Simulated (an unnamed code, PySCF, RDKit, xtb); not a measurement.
**C3H10B2N2: ranking a sample of isomers**

Which of a sample of isomers of C3H10B2N2 is the most stable in the gas at 298.15 K, and what are its properties? The sample is small against all isomers, and the most stable one of this formula need not be in it.

Plan: many cheap relaxations first (GFN2-xTB), then density-functional screening, relaxation at B3LYP/def2-SVP, vibrations (at GFN2-xTB) and a final energy. The numbers are computed, not measured.

1 further run of the same task is left out (set aside as unsound or not needed).

**1. Candidates**

Isomers were taken from a list of plausible structures; this is a sample, not all of them. That gives 8 candidates.

```
label                         SMILES     spin
 c011                      BNBNC1CC1  singlet
 c101                      BN1CCNB1C  singlet
 c116           [BH3-][NH2+]B(C)CC#N  singlet
 c269                       C=CBNBNC  singlet
 c448                    BB(N)NC1CC1  singlet
 c573  CC#C[BH-]1[NH2+][BH2-][NH2+]1  singlet
 c698                      CB1NCBCN1  singlet
 c933                       BNBNCC=C  singlet
```

Candidates are built by distance geometry, with a force field where one applies, in up to four conformers (letters a to d).

**2. Cheap relaxation of all starts**

All 29 starts are relaxed the same way. One of them, c573a (taken from a list of plausible isomers, embedded by distance geometry and UFF), in full:

The input, start.xyz:

```xyz
17
c573a
C      1.606285    -2.989896    -1.121919
C      0.762273    -1.946248    -0.536561
C      0.067688    -1.079754    -0.059757
B     -0.861891     0.021761     0.567563
B     -0.320245     2.003308     0.678767
N     -0.101876     0.792033     1.618894
N     -1.045031     1.178279    -0.436598
H      1.752226    -3.829279    -0.389300
H      1.139387    -3.389876    -2.036954
H      2.612576    -2.568293    -1.414151
H     -1.857796    -0.423331     0.960568
H     -0.639624     0.918601     2.512183
H      0.931101     0.608352     1.732744
H     -1.032126     2.862935     1.129387
H      0.708208     2.456790     0.236751
H     -2.049393     1.448541    -0.509525
H     -0.498092     1.081399    -1.292080
```

The run is started by

```
$ xtb start.xyz --gfn 2 --opt
```

Output, shortened:

```text
* xtb version 6.7.1
[...]
          :  # basis functions                  38          :
[...]
          :  # electrons                        38          :
[...]
          :  Hamiltonian                  GFN2-xTB          :
[...]
          :  net charge                          0          :
          :  unpaired electrons                  0          :
[...]
   *** convergence criteria satisfied after 12 iterations ***
[...]
   *** GEOMETRY OPTIMIZATION CONVERGED AFTER 10 ITERATIONS ***
[...]
   *** convergence criteria satisfied after 3 iterations ***
[...]
         ::                     SUMMARY                     ::
         :::::::::::::::::::::::::::::::::::::::::::::::::::::
         :: total energy             -19.847873151119 Eh    ::
         :: gradient norm              0.000810111509 Eh/a0 ::
         :: HOMO-LUMO gap              6.238651380247 eV    ::
         ::.................................................::
         :: SCC energy               -20.168361365707 Eh    ::
         :: -> isotropic ES            0.066703785984 Eh    ::
         :: -> anisotropic ES          0.010273029598 Eh    ::
         :: -> anisotropic XC          0.010602969877 Eh    ::
         :: -> dispersion             -0.010546321033 Eh    ::
         :: repulsion energy           0.320488214589 Eh    ::
         :: add. restraining           0.000000000000 Eh    ::
         :: total charge              -0.000000000000 e     ::
         :::::::::::::::::::::::::::::::::::::::::::::::::::::
[...]
        19        2.0000           -0.3639253              -9.9029 (HOMO)
        20                         -0.1346591              -3.6643 (LUMO)
[...]
          | TOTAL ENERGY              -19.847873151119 Eh   |
          | GRADIENT NORM               0.000810111509 Eh/α |
          | HOMO-LUMO GAP               6.238651380247 eV   |
           -------------------------------------------------
[...]
```

**3. Distinct minima at GFN2-xTB**

29 of the 29 relaxations converged; 12 ended on a minimum already found. 17 distinct structures remain:

```
label  start                              SMILES after     spin  energy (kcal/mol)       note
c101d  drawn                                 BN1CCNB1C  singlet                0.0           
c011d  drawn                                 BNBNC1CC1  singlet               18.0           
c011b  drawn                                 BNBNC1CC1  singlet               19.6           
c933b  drawn                                  BNBNCC=C  singlet               24.5           
c933d  drawn                                  BNBNCC=C  singlet               24.5           
c933c  drawn                                  BNBNCC=C  singlet               25.6           
c269c  drawn                                  C=CBNBNC  singlet               30.5           
c269a  drawn                                  C=CBNBNC  singlet               31.0           
c269d  drawn                                  C=CBNBNC  singlet               31.0           
c269b  drawn                                  C=CBNBNC  singlet               33.5           
c698d  drawn                                 CB1NCBCN1  singlet               35.1           
c573a  drawn             CC#C[BH-]1[NH2+][BH2-][NH2+]1  singlet               48.5           
c448d  drawn                               BB(N)NC1CC1  singlet               63.4           
c448b  drawn                               BB(N)NC1CC1  singlet               63.4           
c116b  drawn  [CH3][B]12([CH2][C][N])[H][BH2]1[NH2]2 ‡  singlet               63.4  H-bridged
c116a  drawn  [CH3][B]12([CH2][C][N])[H][BH2]1[NH2]2 ‡  singlet               63.6  H-bridged
c116d  drawn  [CH3][B]12([CH2][C][N])[H][BH2]1[NH2]2 ‡  singlet               64.9  H-bridged
```

‡ marks the bonded skeleton alone, with all bonds drawn single: no Lewis structure was assigned that passes a check against the bond lengths.

**4. Screening with a density functional**

A choice of the minima (the low ones first, few conformers of a pattern, up to a cap) and the lowest that fell apart get a single point at r2SCAN-D4/def2-SVP on the tight-binding geometry, and one at HF/STO-3G for comparison. The lowest singlets are also tried as triplets at the same geometry (label ending in t). Within 30 kcal/mol but not screened, among others: c933c. The first, c101d:

The input, input.yaml:

```yaml
crystal:
  periodic: [false, false, false]
  atoms:
    - {symbol: C, position_ang: [-0.329240, -0.243658, 0.756094]}
    - {symbol: C, position_ang: [-0.973259, 1.108788, 0.397519]}
    - {symbol: C, position_ang: [-2.503919, -1.191831, -2.342692]}
    - {symbol: B, position_ang: [-0.330335, -2.515011, -0.275348]}
    - {symbol: B, position_ang: [-1.727822, -0.539688, -1.131677]}
    - {symbol: "N", position_ang: [-0.789748, -1.202671, -0.250129]}
    - {symbol: "N", position_ang: [-1.822000, 0.790215, -0.729485]}
    - {symbol: H, position_ang: [-0.733110, -3.244799, -1.096067]}
    - {symbol: H, position_ang: [0.454142, -2.869274, 0.524579]}
    - {symbol: H, position_ang: [-0.640414, -0.573431, 1.752105]}
    - {symbol: H, position_ang: [0.762005, -0.180840, 0.748754]}
    - {symbol: H, position_ang: [-1.557860, 1.513535, 1.232832]}
    - {symbol: H, position_ang: [-0.217179, 1.855682, 0.121636]}
    - {symbol: H, position_ang: [-2.369192, 1.537608, -1.119134]}
    - {symbol: H, position_ang: [-1.815591, -1.471015, -3.137165]}
    - {symbol: H, position_ang: [-3.243170, -0.519184, -2.770860]}
    - {symbol: H, position_ang: [-3.016021, -2.101873, -2.042560]}
basis:
  gaussian: {orbitals: def2-SVP}
hamiltonian: {xc: r2scan, dispersion: d4}
scf: {lower_state_search: "off"}
```

The run is started by

```
$ dft run input.yaml --threads 4 --pin off --max-ram 7830MiB --events-out events.jsonl --progress --plain --runs-dir runs
```

Output, shortened:

```text
Warning: RAYON_NUM_THREADS=4 ignored (pool sized by the plan → 4); use --threads N
Functional definition: r2SCAN
  name "r2SCAN"
[...]
1706 factors; their error is unknown
[...]
mean field -7599.29855247 eV, -279.2690708139 hartree, gradient 3.4e-6 eV, S^2 0.000000; 0 other end points of the search recorded, 0 dependent functions left out
reference -7599.29856497 eV, -279.2690712731 hartree; 26, 26 occupied and 122, 122 virtual orbitals, 1706 factors
Total energy: -7599.40121562 eV, -279.2728436147 hartree
Checks for a lower state left out: stability, starts, cluster_reference, orbital_swaps, neighbouring_geometries, increment
```

Wall time 2.3 s (4 threads of Arm Neoverse V1, shared host); peak memory 0.19 GiB.

Relative energies in kcal/mol, each column from its lowest structure that stays in one piece:

```
 label     SMILES     spin  GFN2-xTB  HF/STO-3G  r2SCAN-D4/def2-SVP
 c101d  BN1CCNB1C  singlet       0.0        0.0                 0.0
 c933d   BNBNCC=C  singlet      24.5       55.1                24.6
 c933b   BNBNCC=C  singlet      24.5       54.7                25.1
 c011d  BNBNC1CC1  singlet      18.0       48.7                26.4
 c011b  BNBNC1CC1  singlet      19.6       53.2                29.7
c101dt  BN1CCNB1C  triplet         –          –               109.6
c933dt   BNBNCC=C  triplet         –          –               124.6
```

**5. Third filter: density-functional geometries**

3 candidates are relaxed at B3LYP/def2-SVP (chosen among the lowest in one piece, one conformer a pattern). The first, c101d:

input.yaml: that of step 4 with these lines changed.

```diff
@@ -9,3 +9,3 @@
     - {symbol: "N", position_ang: [-0.789748, -1.202671, -0.250129]}
-    - {symbol: "N", position_ang: [-1.822000, 0.790215, -0.729485]}
+    - {symbol: N, position_ang: [-1.822000, 0.790215, -0.729485]}
     - {symbol: H, position_ang: [-0.733110, -3.244799, -1.096067]}
@@ -21,4 +21,9 @@
 basis:
-  gaussian: {orbitals: def2-SVP}
-hamiltonian: {xc: r2scan, dispersion: d4}
-scf: {lower_state_search: "off"}
+  gaussian:
+    orbitals: def2-SVP
+hamiltonian:
+  xc: {name: B3LYP}
+scf:
+  lower_state_search: off
+relax:
+  f_tol: 0.006
```

The run is started by

```
$ dft run input.yaml --threads 4 --pin off --max-ram 7830MiB --events-out events.jsonl --progress --plain --runs-dir runs
```

Output, shortened:

```text
Warning: RAYON_NUM_THREADS=4 ignored (pool sized by the plan → 4); use --threads N
[...]
Functional definition: B3LYP
  name "B3LYP"
[...]
1704 factors; integrals over basis functions are off by at most 3.3e-4 eV
[...]
mean field -7604.38734596 eV, -279.4560805251 hartree, gradient 5.7e-6 eV, S^2 0.000000; 0 other end points of the search recorded, 0 dependent functions left out
[...]
Atom 13 at    -2.416714     1.532080    -1.110010 Å, force     0.000781    -0.003634    -0.000395 eV/Å
Atom 14 at    -1.845488    -1.571252    -3.073548 Å, force    -0.002196     0.001283     0.001182 eV/Å
Atom 15 at    -3.254960    -0.517627    -2.790089 Å, force     0.002022    -0.000977     0.000114 eV/Å
Atom 16 at    -3.113671    -2.093129    -1.965811 Å, force     0.001598     0.000461    -0.000567 eV/Å
Dipole moment:    -0.145103     0.603931     0.101195 e Å
Checks for a lower state left out: stability, starts, cluster_reference, orbital_swaps, neighbouring_geometries, increment
```

Run time: 35 s. Hardware: 4 threads of Arm Neoverse V1, shared host; peak memory 0.39 GiB.

Energy change by step (eV): 0.0000, -0.0751, -0.0847, -0.0854, -0.0873, -0.0835, -0.0902, -0.0923, -0.0937, -0.0955, -0.0960, -0.0961, -0.0962.

After the run. Some bond lengths: C1–C2 1.543 Å, C3–B5 1.573 Å, C1–N6 1.479 Å, B4–N6 1.400 Å, B5–N6 1.471 Å, C2–N7 1.458 Å, B5–N7 1.409 Å, B4–H8 1.208 Å, B4–H9 1.211 Å, C1–H10 1.104 Å, C1–H11 1.100 Å, C2–H12 1.103 Å, C2–H13 1.108 Å, N7–H14 1.012 Å, C3–H15 1.103 Å, C3–H16 1.102 Å. Some angles: C1–C2–N7 102.8°, C2–C1–N6 105.6°, C3–B5–N6 126.2°, C3–B5–N7 126.6°, N6–B5–N7 107.2°, C1–N6–B4 123.8°, C1–N6–B5 107.8°, B4–N6–B5 128.4°, C2–N7–B5 112.6°, C1–C2–H12 111.6°.

**6. The relaxed candidates**

```
label     spin  r2SCAN-D4/def2-SVP (kcal/mol)  B3LYP/def2-SVP, relaxed (kcal/mol)  time
c101d  singlet                            0.0                                 0.0  35 s
c933d  singlet                           24.6                                19.5  32 s
c011d  singlet                           26.4                                24.4  49 s
```

c101d: Some bond lengths: C1–C2 1.543 Å, C3–B5 1.573 Å, C1–N6 1.479 Å, B4–N6 1.400 Å, B5–N6 1.471 Å, C2–N7 1.458 Å, B5–N7 1.409 Å, B4–H8 1.208 Å, B4–H9 1.211 Å, C1–H10 1.104 Å, C1–H11 1.100 Å, C2–H12 1.103 Å, C2–H13 1.108 Å, N7–H14 1.012 Å, C3–H15 1.103 Å, C3–H16 1.102 Å. Some angles: C1–C2–N7 102.8°, C2–C1–N6 105.6°, C3–B5–N6 126.2°, C3–B5–N7 126.6°, N6–B5–N7 107.2°, C1–N6–B4 123.8°, C1–N6–B5 107.8°, B4–N6–B5 128.4°, C2–N7–B5 112.6°, C1–C2–H12 111.6°.

c933d: Bond lengths: C1–C2 1.509 Å, C2–C3 1.335 Å, B4–N6 1.408 Å, B5–N6 1.449 Å, C1–N7 1.448 Å, B5–N7 1.405 Å, B4–H8 1.206 Å, B4–H9 1.209 Å, N6–H10 1.019 Å, B5–H11 1.205 Å, N7–H12 1.017 Å, C1–H13 1.104 Å, C1–H14 1.109 Å, C2–H15 1.098 Å, C3–H16 1.094 Å, C3–H17 1.093 Å. Some angles: C1–C2–C3 126.2°, C2–C1–N7 115.4°, B4–N6–B5 127.2°, N6–B5–N7 121.6°, C1–N7–B5 126.6°, C1–C2–H15 114.4°, C3–C2–H15 119.4°, C2–C1–H13 109.1°, C2–C1–H14 108.1°, N7–C1–H13 108.1°.

c011d: Some bond lengths: C1–C2 1.512 Å, C1–C3 1.506 Å, C2–C3 1.507 Å, B4–N6 1.408 Å, B5–N6 1.447 Å, C1–N7 1.436 Å, B5–N7 1.410 Å, B4–H8 1.210 Å, B4–H9 1.207 Å, N6–H10 1.018 Å, B5–H11 1.206 Å, N7–H12 1.015 Å, C1–H13 1.099 Å, C2–H14 1.093 Å, C2–H15 1.094 Å, C3–H16 1.094 Å. Some angles: C1–C2–C3 59.8°, C2–C1–C3 59.9°, C2–C1–N7 119.9°, C3–C1–N7 119.1°, C1–C3–C2 60.3°, B4–N6–B5 127.2°, N6–B5–N7 122.2°, C1–N7–B5 128.1°, C1–C2–H14 117.3°, C1–C2–H15 118.2°.

**7. Vibrations and thermal terms**

The lowest few in one piece go on as finalists. In this search the thermal terms come from GFN2-xTB at its own nearest minimum. The first, c101d:

The input, start.xyz:

```xyz
17
c101d
C     -0.433648    -0.260282     0.843535
C     -0.908667     1.126478     0.360349
C     -2.548092    -1.208673    -2.304032
B     -0.213130    -2.474517    -0.380761
B     -1.769092    -0.543138    -1.110348
N     -0.778023    -1.200665    -0.244310
N     -1.877683     0.793435    -0.677253
H     -0.568107    -3.187810    -1.288311
H      0.627765    -2.849046     0.405869
H     -0.973669    -0.545885     1.763409
H      0.641502    -0.282242     1.073499
H     -1.352754     1.712282     1.183059
H     -0.068280     1.722545    -0.046846
H     -2.416714     1.532080    -1.110010
H     -1.845488    -1.571252    -3.073548
H     -3.254960    -0.517627    -2.790089
H     -3.113671    -2.093129    -1.965811
```

The run is started by

```
$ xtb start.xyz --gfn 2 --ohess tight
```

Output, shortened:

```text
[...]
         ::                     SUMMARY                     ::
         :::::::::::::::::::::::::::::::::::::::::::::::::::::
         :: total energy             -19.925181760901 Eh    ::
         :: gradient norm              0.000454168996 Eh/a0 ::
         :: HOMO-LUMO gap              4.595520533643 eV    ::
         ::.................................................::
         :: SCC energy               -20.188180213661 Eh    ::
         :: -> isotropic ES            0.055874523349 Eh    ::
         :: -> anisotropic ES          0.011234770304 Eh    ::
         :: -> anisotropic XC          0.010343942996 Eh    ::
         :: -> dispersion             -0.010641600561 Eh    ::
         :: repulsion energy           0.262998452760 Eh    ::
         :: add. restraining           0.000000000000 Eh    ::
         :: total charge               0.000000000000 e     ::
         :::::::::::::::::::::::::::::::::::::::::::::::::::::
[...]
          | TOTAL ENERGY              -19.925181760920 Eh   |
          | TOTAL ENTHALPY            -19.776103105560 Eh   |
          | TOTAL FREE ENERGY         -19.817546943926 Eh   |
          | GRADIENT NORM               0.000454098204 Eh/α |
[...]
```

**8. Zero-point energy and free-energy terms**

As xtb prints them, at 298.15 K, with its own treatment of low modes:

```
label     SMILES     spin  lowest mode (cm⁻¹)  zero-point (kcal/mol)  G − E (kcal/mol)
c101d  BN1CCNB1C  singlet                  54                   87.8              67.5
c933d   BNBNCC=C  singlet                  46                   85.8              64.9
c011d  BNBNC1CC1  singlet                  47                   86.9              66.5
```

**9. Energies at the top level**

Each finalist gets a single point at CCSD(T)/def2-SVP + MP2/def2-TZVPP - MP2/def2-SVP.

c101d, CCSD(T)/def2-SVP:

The input, input.yaml:

```yaml
crystal:
  periodic: [false, false, false]
  atoms:
    - symbol: C
      position_ang: [-0.433648, -0.260282, 0.843535]
    - symbol: C
      position_ang: [-0.908667, 1.126478, 0.360349]
    - symbol: C
      position_ang: [-2.548092, -1.208673, -2.304032]
    - symbol: B
      position_ang: [-0.213130, -2.474517, -0.380761]
    - symbol: B
      position_ang: [-1.769092, -0.543138, -1.110348]
    - symbol: "N"
      position_ang: [-0.778023, -1.200665, -0.244310]
    - symbol: N
      position_ang: [-1.877683, 0.793435, -0.677253]
    - symbol: H
      position_ang: [-0.568107, -3.187810, -1.288311]
    - symbol: H
      position_ang: [0.627765, -2.849046, 0.405869]
    - symbol: H
      position_ang: [-0.973669, -0.545885, 1.763409]
    - symbol: H
      position_ang: [0.641502, -0.282242, 1.073499]
    - symbol: H
      position_ang: [-1.352754, 1.712282, 1.183059]
    - symbol: H
      position_ang: [-0.068280, 1.722545, -0.046846]
    - symbol: H
      position_ang: [-2.416714, 1.532080, -1.110010]
    - symbol: H
      position_ang: [-1.845488, -1.571252, -3.073548]
    - symbol: H
      position_ang: [-3.254960, -0.517627, -2.790089]
    - symbol: H
      position_ang: [-3.113671, -2.093129, -1.965811]
basis:
  gaussian:
    orbitals: def2-SVP
correlation:
  method: ccsd_t
  frozen_orbitals: {"N": 1, H: 0, C: 1, B: 1}
```

The run is started by

```
$ dft run input.yaml --threads 4 --pin off --max-ram 7830MiB --events-out events.jsonl --progress --plain --runs-dir runs
```

Output, shortened:

```text
Warning: RAYON_NUM_THREADS=4 ignored (pool sized by the plan → 4); use --threads N
Functional definition: HF
  name "HF"
[...]
1529 factors; integrals over basis functions are off by at most 1.6e-3 eV
[...]
mean field -7554.07673764 eV, -277.6071997712 hartree, gradient 4.9e-6 eV, S^2 0.000000; 0 other end points of the search recorded, 0 dependent functions left out
7 core orbitals not correlated: weight in the atoms' cores, before any rotation towards them, 1.000 or more for the frozen orbitals, at most 0.000 for the correlated occupied ones
reference -7554.07673764 eV, -277.6071997712 hartree; 19, 19 occupied and 122, 122 virtual orbitals, 1529 factors
second order -24.98375067 eV of doubles, -0.00000000 eV of singles
cycle   1  -26.11058170 eV  change    -1.1e0 eV  update   1.1e-1
[...]
cycle   9  -26.94240361 eV  change   -4.6e-5 eV  update   4.0e-5
perturbative correction -0.87278335 eV, -0.0320741967 hartree
Total energy: -7581.89192461 eV, -278.6293890383 hartree
```

Run time: 37 s. Hardware: 4 threads of Arm Neoverse V1, shared host; peak memory 1.4 GiB.

**10. c101d at MP2/def2-TZVPP**

The input, input.yaml:

```yaml
crystal:
  periodic: [false, false, false]
  atoms:
    - {symbol: C, position_ang: [-0.433648, -0.260282, 0.843535]}
    - {symbol: C, position_ang: [-0.908667, 1.126478, 0.360349]}
    - {symbol: C, position_ang: [-2.548092, -1.208673, -2.304032]}
    - {symbol: B, position_ang: [-0.213130, -2.474517, -0.380761]}
    - {symbol: B, position_ang: [-1.769092, -0.543138, -1.110348]}
    - {symbol: "N", position_ang: [-0.778023, -1.200665, -0.244310]}
    - {symbol: N, position_ang: [-1.877683, 0.793435, -0.677253]}
    - {symbol: H, position_ang: [-0.568107, -3.187810, -1.288311]}
    - {symbol: H, position_ang: [0.627765, -2.849046, 0.405869]}
    - {symbol: H, position_ang: [-0.973669, -0.545885, 1.763409]}
    - {symbol: H, position_ang: [0.641502, -0.282242, 1.073499]}
    - {symbol: H, position_ang: [-1.352754, 1.712282, 1.183059]}
    - {symbol: H, position_ang: [-0.068280, 1.722545, -0.046846]}
    - {symbol: H, position_ang: [-2.416714, 1.532080, -1.110010]}
    - {symbol: H, position_ang: [-1.845488, -1.571252, -3.073548]}
    - {symbol: H, position_ang: [-3.254960, -0.517627, -2.790089]}
    - {symbol: H, position_ang: [-3.113671, -2.093129, -1.965811]}
basis:
  gaussian: {orbitals: def2-TZVPP}
correlation: {method: mp2, frozen_orbitals: {"N": 1, H: 0, C: 1, B: 1}}
```

The run is started by

```
$ dft run input.yaml --threads 4 --pin off --max-ram 7830MiB --events-out events.jsonl --progress --plain --runs-dir runs
```

Output, shortened:

```text
Warning: RAYON_NUM_THREADS=4 ignored (pool sized by the plan → 4); use --threads N
[... 2 set-up lines as earlier in the session ...]
[...]
2111 factors; integrals over basis functions are off by at most 1.1e-3 eV
[...]
mean field -7562.33683548 eV, -277.9107527678 hartree, gradient 1.2e-6 eV, S^2 0.000000; 0 other end points of the search recorded, 0 dependent functions left out
7 core orbitals not correlated: weight in the atoms' cores, before any rotation towards them, 1.000 or more for the frozen orbitals, at most 0.000 for the correlated occupied ones
reference -7562.33683548 eV, -277.9107527678 hartree; 19, 19 occupied and 331, 331 virtual orbitals, 2111 factors
second order -30.61156486 eV of doubles, -0.00000000 eV of singles
Total energy: -7592.94840034 eV, -279.0357070273 hartree
```

Run time: 10 s. Hardware: 4 threads of Arm Neoverse V1, shared host; peak memory 1.3 GiB.

[end of part 1 of 2]
